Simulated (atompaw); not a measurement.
# Changing the settings of a PAW (atompaw) potential for Gd

Aim: generate and test one potential in full, then change one design choice at a time and see what happens to hardness, ghosts and scattering.

The numbers are computed with atompaw 4.2.0.5 (PBE, scalar-relativistic, spin-unpolarised reference atom).

4 further runs of the same task are left out: 2 that didn't finish, 2 set aside as unsound or not needed.

## Step 1: The atom and the settings

Typed settings, in words:

```json
{
 "element": "gadolinium (Gd, Z = 64)",
 "type": "PAW",
 "frozen core": "[Kr] 4d10",
 "valence charge": "18",
 "reference configuration": "4f7 5s2 5p6 5d1 6s2 6p0",
 "partial waves": "5s (bound): rc 2.25 bohr; 6s (bound): rc 3.00 bohr; 5p (bound): rc 2.25 bohr; 6p (bound, empty): rc 3.00 bohr; 5d (bound): rc 3.00 bohr; 5d channel at 2.6 Ry: rc 3.00 bohr; 4f (bound): rc 0.80 bohr; 4f channel at 3.55 Ry: rc 0.80 bohr",
 "local potential": "ultrasoft scheme with l = 4 at -0.5 Ry, radius 2.00 bohr",
 "core correction": "smooth core density matched at 2.30 bohr",
 "augmentation charge": "sinc compensation charge, radius 2.25 bohr; PAW radius 3.00 bohr; waves and projectors: custom rrkj vanderbiltortho"
}
```

The nodes and maxima of the atom's own shells, from an earlier all-electron run, set the scale for the radii.

All-electron outer shells of the reference configuration (PBE, scalar-relativistic, ld1.x):

```tsv
shell	level (eV)	outermost node (bohr)	outermost maximum (bohr)
4p	-276.39	0.29	0.54
4d	-147.72	0.27	0.56
5s	-49.74	0.65	1.20
5p	-27.26	0.70	1.35
4f	-8.70	–	0.56
6s	-4.13	1.60	3.37
5d	-2.53	0.79	1.95
6p	-1.33	1.93	4.55
```

## Step 2: Generation of the first potential

Contents of Gd.input:

```
Gd 64
GGA-PBE scalarrelativistic loggrid 2001 logderivrange -6 5 276
6 6 5 4 0 0
6 1 0
5 2 1
4 3 7
0 0 0
c
c
c
c
v
v
c
c
c
v
v
c
c
v
v
3
3.00 2.25 2.00 2.30
n
n
y
2.6
n
y
3.55
n
custom rrkj vanderbiltortho sinc
4 -0.5 ultrasoft
2.25
3.00
2.25
3.00
3.00
3.00
0.80
0.80
PWSCFOUT
UPFDX 0.0125d0 UPFXMIN -7.d0 UPFZMESH 64.d0
END
```

Command:

```bash
$ atompaw < Gd.input > Gd.log
```

The output, the file Gd (summary file):

```text
 Completed calculations for Gd (AE)

 Exchange-correlation type: GGA, Perdew-Burke-Ernzerhof

 Radial integration grid is logarithmic 
 r0 =   1.0575335E-04 h =   6.7682145E-03   n =      2001 rmax =   8.0000000E+01

 Scalar relativistic calculation

 AEatom converged in  39 iterations
   nz     =  64.00
   delta  =       3.919645414717E-17

 All Electron Orbital energies:         
  n  l      occupancy      energy
  1  0      2.0000000E+00 -3.6826467E+03
  2  0      2.0000000E+00 -6.0805217E+02
  3  0      2.0000000E+00 -1.3480097E+02
  4  0      2.0000000E+00 -2.7153185E+01
  5  0      2.0000000E+00 -3.6558803E+00
  6  0      2.0000000E+00 -3.0325986E-01
  2  1      6.0000000E+00 -5.4106294E+02
  3  1      6.0000000E+00 -1.1405194E+02
  4  1      6.0000000E+00 -2.0314484E+01
  5  1      6.0000000E+00 -2.0039072E+00
  6  1      0.0000000E+00 -9.7960893E-02
  3  2      1.0000000E+01 -8.6676968E+01
  4  2      1.0000000E+01 -1.0857058E+01
  5  2      1.0000000E+00 -1.8617180E-01
  4  3      7.0000000E+00 -6.3920448E-01

 Total energy
   Total                    :   -22542.23965848426815

 ---
 Completed calculations for Gd (SC)

 Exchange-correlation type: GGA, Perdew-Burke-Ernzerhof

 Radial integration grid is logarithmic 
 r0 =   1.0575335E-04 h =   6.7682145E-03   n =      2001 rmax =   8.0000000E+01

 Scalar relativistic calculation

 SCatom converged in   4 iterations
   nz     =  64.00
   delta  =       5.314361410172E-15

 Valence Electron Orbital energies:         
  n  l      occupancy      energy
   5  0      2.0000000E+00 -3.6558803E+00
   6  0      2.0000000E+00 -3.0325986E-01
   5  1      6.0000000E+00 -2.0039072E+00
   6  1      0.0000000E+00 -9.7960895E-02
   5  2      1.0000000E+00 -1.8617180E-01
   4  3      7.0000000E+00 -6.3920448E-01

 Total energy
   Total                    :   -22542.23965848020453
   Valence                  :     -682.95509505332780

 PAW parameters: 
       lmax =            3
         rc =    3.0023901880053487     
        irc =         1516
   rc_shape =    2.2594741536332341     
    rc_vloc =    2.0003020333123285     
    rc_core =    2.3058230749002382     
   Vloc: Non norm-conserving form with l= 4;e=  -5.0000E-01
   Projector type: RRKJ pseudization + Vanderbilt ortho.
   Sinc^2 compensation charge shape zeroed at   2.2595E+00

 Number of basis functions     8
 No.   n  nodes  l      Energy         Cp coeff         Occ
  1    5    4    0   -0.3655880E+01  0.3622568E+00  0.2000000E+01
  2    6    5    0   -0.3032599E+00  0.4423209E+01  0.2000000E+01
  3    5    3    1   -0.2003907E+01  0.8811932E+00  0.6000000E+01
  4    6    4    1   -0.9796090E-01  0.2698094E+02  0.0000000E+00
  5    5    2    2   -0.1861718E+00  0.2250903E+01  0.1000000E+01
  6  999    3    2    0.2600000E+01  0.2760285E+00  0.0000000E+00
  7    4    0    3   -0.6392045E+00 -0.9075121E+00  0.7000000E+01
  8  999    1    3    0.3550000E+01 -0.2907017E+00  0.0000000E+00

 Eigenvalues of overlap operator (in the basis of projectors):
    1        2.70526231E-01
    2        5.60825053E-01
    3        8.35980215E-01
    4        1.89905967E+00
    5        1.59753844E+01
    6        7.78066303E+01
    7        1.10046868E+02
    8        1.50961509E+03

 Orbital leakage outside PAW augmentation regions
   orb  is_core?  %out_of_sphere
   1 0    T           0.00
   2 0    T           0.00
   3 0    T           0.00
   4 0    T           0.00
   5 0    F           0.28
   6 0    F          75.42
   2 1    T           0.00
   3 1    T           0.00
   4 1    T           0.00
   5 1    F           1.77
   6 1    F          93.22
   3 2    T           0.00
   4 2    T           0.00
   5 2    F          36.72
   4 3    F           0.43

 Summary of PAW energies
   Total valence energy     :   -682.95509472279912
   Smooth energy            :    135.15603431981026
   One center               :   -818.11112904260938
   Smooth kinetic           :    181.18938121953676
   Vloc energy              :    -29.47568565520687
   Smooth exch-corr         :    -22.82149856382568
   One-center xc            :   -474.20045067555270
```

Run time: 13 s. Hardware: 1 thread, shared host.

All-electron and pseudo partial waves u(r) = r·R(r), from the program's wave files:

```csv
r (bohr),5d AE,5d PS
0.115,0.1602,0.0004
0.231,0.0558,0.0032
0.346,-0.1636,0.0105
0.462,-0.2598,0.0243
0.577,-0.2241,0.0455
0.692,-0.1150,0.0749
0.808,0.0210,0.1127
0.923,0.1541,0.1574
1.038,0.2726,0.2080
1.154,0.3726,0.2631
1.269,0.4518,0.3194
1.385,0.5129,0.3756
1.500,0.5571,0.4282
1.615,0.5877,0.4756
1.731,0.6070,0.5164
1.846,0.6171,0.5487
1.962,0.6200,0.5723
2.077,0.6173,0.5868
2.192,0.6103,0.5930
2.308,0.6001,0.5918
2.423,0.5876,0.5846
2.538,0.5735,0.5730
2.654,0.5581,0.5584
2.769,0.5421,0.5423
2.885,0.5255,0.5256
3.000,0.5089,0.5089
```

## Step 3: Does it scatter like the atom?

Taken from the files of the generation run. The phase is arctan(r·u′/u) with u = r·R, unwrapped, with energies in Ry. A pole is an energy at which the radial function vanishes at the test radius. The pseudo phase is shifted by a multiple of π to meet the all-electron one at the reference energy. Levels narrower than the energy grid can be missing from the poles. The last column is the largest difference on the grid between −1 and +1 Ry.

| channel | radius (bohr) | reference (Ry) | poles AE | poles PS | window around the reference with phases within 0.05 rad (Ry) | largest difference near zero (rad) |
| --- | --- | --- | --- | --- | --- | --- |
| s | 3.00 | -0.30 | -3.62, 2.13 | -3.62, 1.38, 4.29 | below 0.7 | 0.063 |
| p | 3.00 | -0.10 | -1.89, 3.39 | -1.89, 1.90 | below 0.5 | 0.246 |
| d | 3.00 | -0.19 | 0.47 | 0.46 | the whole range | 0.003 |
| f | 3.00 | -0.64 | -0.61, 3.16 | -0.61, 3.16 | the whole range | 0.001 |

Phases (rad) along the scan:

```csv
E (Ry),p AE,p PS,s AE,s PS
-6.00,1.426,1.423,1.421,1.420
-5.52,1.418,1.416,1.413,1.411
-5.04,1.410,1.407,1.402,1.401
-4.56,1.399,1.396,1.388,1.385
-4.08,1.386,1.382,1.359,1.356
-3.60,1.368,1.364,-1.621,-1.623
-3.12,1.340,1.336,-1.761,-1.764
-2.64,1.282,1.277,-1.796,-1.799
-2.16,0.701,0.686,-1.833,-1.837
-1.68,-1.698,-1.700,-1.887,-1.891
-1.20,-1.799,-1.801,-1.977,-1.982
-0.72,-1.877,-1.879,-2.171,-2.174
-0.24,-1.994,-1.994,-2.770,-2.771
0.24,-2.245,-2.251,-3.950,-3.982
0.72,-3.015,-3.169,-4.410,-4.461
1.20,-4.054,-4.281,-4.574,-4.655
1.68,-4.416,-4.619,-4.659,-4.827
2.16,-4.559,-4.813,-4.715,-5.563
2.64,-4.637,-5.091,-4.760,-7.528
3.12,-4.689,-6.165,-4.803,-7.723
3.60,-4.729,-7.319,-4.850,-7.795
4.08,-4.766,-7.575,-4.914,-7.838
4.56,-4.803,-7.676,-5.021,-7.872
```

## Step 4: Cutoff and ghost test in a Bessel basis

A separate test, outside the generator: the pseudo-atom's Hamiltonian at the reference potential is diagonalised in spherical Bessel functions j_l(qr) that vanish at 20 bohr, with q² up to the cutoff.

All-electron valence levels (Ry): 5s -3.6559, 6s -0.3033, 5p -2.0039, 6p -0.0980, 5d -0.1862, 4f -0.6392. The lowest levels of each channel (Ry) by cutoff; the last column sums, over occupied levels, occupation times the distance from the level at 400 Ry. A positive value at high cutoff is not a bound level.

```csv
cutoff (Ry),s #1,s #2,p #1,p #2,d #1,f #1,Σ f·Δε (mRy)
8,-3.6399,-0.3032,-1.7776,-0.0979,-0.1770,0.0957,6540.0
25,-3.6559,-0.3033,-2.0038,-0.0979,-0.1862,0.0957,5141.4
50,-3.6559,-0.3033,-2.0039,-0.0979,-0.1862,0.0957,5140.5
100,-3.6559,-0.3033,-2.0039,-0.0979,-0.1862,0.0955,5139.3
180,-3.6559,-0.3033,-2.0039,-0.0979,-0.1862,-0.6091,207.0
300,-3.6559,-0.3033,-2.0039,-0.0979,-0.1862,-0.6375,8.5
400,-3.6559,-0.3033,-2.0039,-0.0979,-0.1862,-0.6387,0.0
```

The sum stays within 10 mRy from 300 Ry and within 1 mRy only somewhere over 300 Ry. The sum leaves out empty levels, which can need more. Ghost test: no level below the all-electron spectrum of its channel (s, p, d, f tested).

## Step 5: Now with local potential bessel scheme, radius 2.00 bohr

Edit Gd.input of step 2 so:

```diff
@@ -33,3 +33,3 @@
 custom rrkj vanderbiltortho sinc
-4 -0.5 ultrasoft
+bessel
 2.25
```

Command:

```bash
$ atompaw < Gd.input > Gd.log
```

What the program wrote to the file Gd (summary file):

```text
 Completed calculations for Gd (AE)

 Exchange-correlation type: GGA, Perdew-Burke-Ernzerhof

 Radial integration grid is logarithmic 
 r0 =   1.0575335E-04 h =   6.7682145E-03   n =      2001 rmax =   8.0000000E+01

 Scalar relativistic calculation

 AEatom converged in  39 iterations
   nz     =  64.00
   delta  =       3.919645414717E-17

[... all-electron levels as in step 2 ...]

 Total energy
   Total                    :   -22542.23965848426815

 ---
 Completed calculations for Gd (SC)

 Exchange-correlation type: GGA, Perdew-Burke-Ernzerhof

 Radial integration grid is logarithmic 
 r0 =   1.0575335E-04 h =   6.7682145E-03   n =      2001 rmax =   8.0000000E+01

 Scalar relativistic calculation

 SCatom converged in   4 iterations
   nz     =  64.00
   delta  =       5.314361410172E-15

 Valence Electron Orbital energies:         
  n  l      occupancy      energy
   5  0      2.0000000E+00 -3.6558803E+00
   6  0      2.0000000E+00 -3.0325986E-01
   5  1      6.0000000E+00 -2.0039072E+00
   6  1      0.0000000E+00 -9.7960895E-02
   5  2      1.0000000E+00 -1.8617180E-01
   4  3      7.0000000E+00 -6.3920448E-01

 Total energy
   Total                    :   -22542.23965848020453
   Valence                  :     -682.95509505332780

 PAW parameters: 
       lmax =            3
         rc =    3.0023901880053487     
        irc =         1516
   rc_shape =    2.2594741536332341     
    rc_vloc =    2.0003020333123285     
    rc_core =    2.3058230749002382     
   Vloc: truncated form - Vps(r)=A.sin(qr)/r for r<rc
   Projector type: RRKJ pseudization + Vanderbilt ortho.
   Sinc^2 compensation charge shape zeroed at   2.2595E+00

 Number of basis functions     8
 No.   n  nodes  l      Energy         Cp coeff         Occ
  1    5    4    0   -0.3655880E+01 -0.1844691E+01  0.2000000E+01
  2    6    5    0   -0.3032599E+00  0.5996819E+01  0.2000000E+01
  3    5    3    1   -0.2003907E+01 -0.1026860E+01  0.6000000E+01
  4    6    4    1   -0.9796090E-01  0.3000492E+02  0.0000000E+00
  5    5    2    2   -0.1861718E+00  0.8433419E+01  0.1000000E+01
  6  999    3    2    0.2600000E+01 -0.4090678E+01  0.0000000E+00
  7    4    0    3   -0.6392045E+00 -0.2566945E+00  0.7000000E+01
  8  999    1    3    0.3550000E+01 -0.8273213E-01  0.0000000E+00

 Eigenvalues of overlap operator (in the basis of projectors):
    1        3.01415815E-01
    2        5.52570195E-01
    3        1.13130883E+00
    4        1.83779404E+00
    5        1.93597236E+00
    6        2.34245440E+01
    7        2.01070902E+02
    8        3.48959624E+02

 Orbital leakage outside PAW augmentation regions
   orb  is_core?  %out_of_sphere
   1 0    T           0.00
   2 0    T           0.00
   3 0    T           0.00
   4 0    T           0.00
   5 0    F           0.28
   6 0    F          75.42
   2 1    T           0.00
   3 1    T           0.00
   4 1    T           0.00
   5 1    F           1.77
   6 1    F          93.22
   3 2    T           0.00
   4 2    T           0.00
   5 2    F          36.72
   4 3    F           0.43

 Summary of PAW energies
   Total valence energy     :   -682.95509472279866
   Smooth energy            :    177.16196980588782
   One center               :   -860.11706452868646
   Smooth kinetic           :    181.18938121953676
   Vloc energy              :     12.53024983087070
   Smooth exch-corr         :    -22.82149856382568
   One-center xc            :   -474.20045067555270
```

Run time: 13 s. Hardware: 1 thread, shared host.

Against the first potential, the loose cutoff stays at 300 Ry, there is no bound ghost and the phase difference near zero goes from 0.25 to 0.03 rad.

## Step 6: All runs side by side

Cutoffs, loose and tight: the cutoffs (Ry, on a coarse ladder) from which the occupation-weighted sum of valence levels, in a spherical-Bessel basis at the reference potential, stays within 10 and 1 mRy of its value at 400 Ry; empty and scattering waves don't count. The number of plane waves in a given cell goes as the cutoff to the power 3/2; it is given for the loose cutoff, relative to the first potential. The phase difference is the largest within 1 Ry of zero, over the channels with partial waves. A dash means not determined. 3 further runs were made in the same way; their inputs and logs are not shown.

```tsv
change	outcome	cutoff, loose	cutoff, tight	plane waves, relative	bound ghosts	phase difference near zero (rad)	lowest overlap eigenvalue (Bessel basis)
first potential	generated	300 Ry	over 300 Ry	1.00	none	0.246	0.385
local potential bessel scheme, radius 2.00 bohr	generated	300 Ry	over 300 Ry	1.00	none	0.028	0.407
augmentation sinc compensation charge, radius 2.25 bohr; PAW radius 3.00 bohr; waves and projectors: custom polynom2 7 10 vanderbiltortho	failed: atompaw: The overlap operator has at least one negative eigenvalue!	–	–	–	–	–	–
local potential ultrasoft scheme with l = 4 at -0.5 Ry, radius 2.12 bohr	generated	300 Ry	over 300 Ry	1.00	none	0.288	0.391
waves 6s (bound): rc 1.54 bohr	generated	300 Ry	over 300 Ry	1.00	none	0.246	0.304
```

**Reading.** 1 of the changes stops the generator.

The first potential by itself. The potential is very hard: the looser tolerance needs 300 Ry. The tighter tolerance needs over 300 Ry, and converged work needs a cutoff nearer that. The slowest occupied level is 4f: taken alone it needs over 300 Ry to come within 1 mRy, against 15 Ry for 5p. It is free of bound ghosts as far as tested. Near zero energy the largest phase difference among the channels read is 0.25 rad, in the p channel.
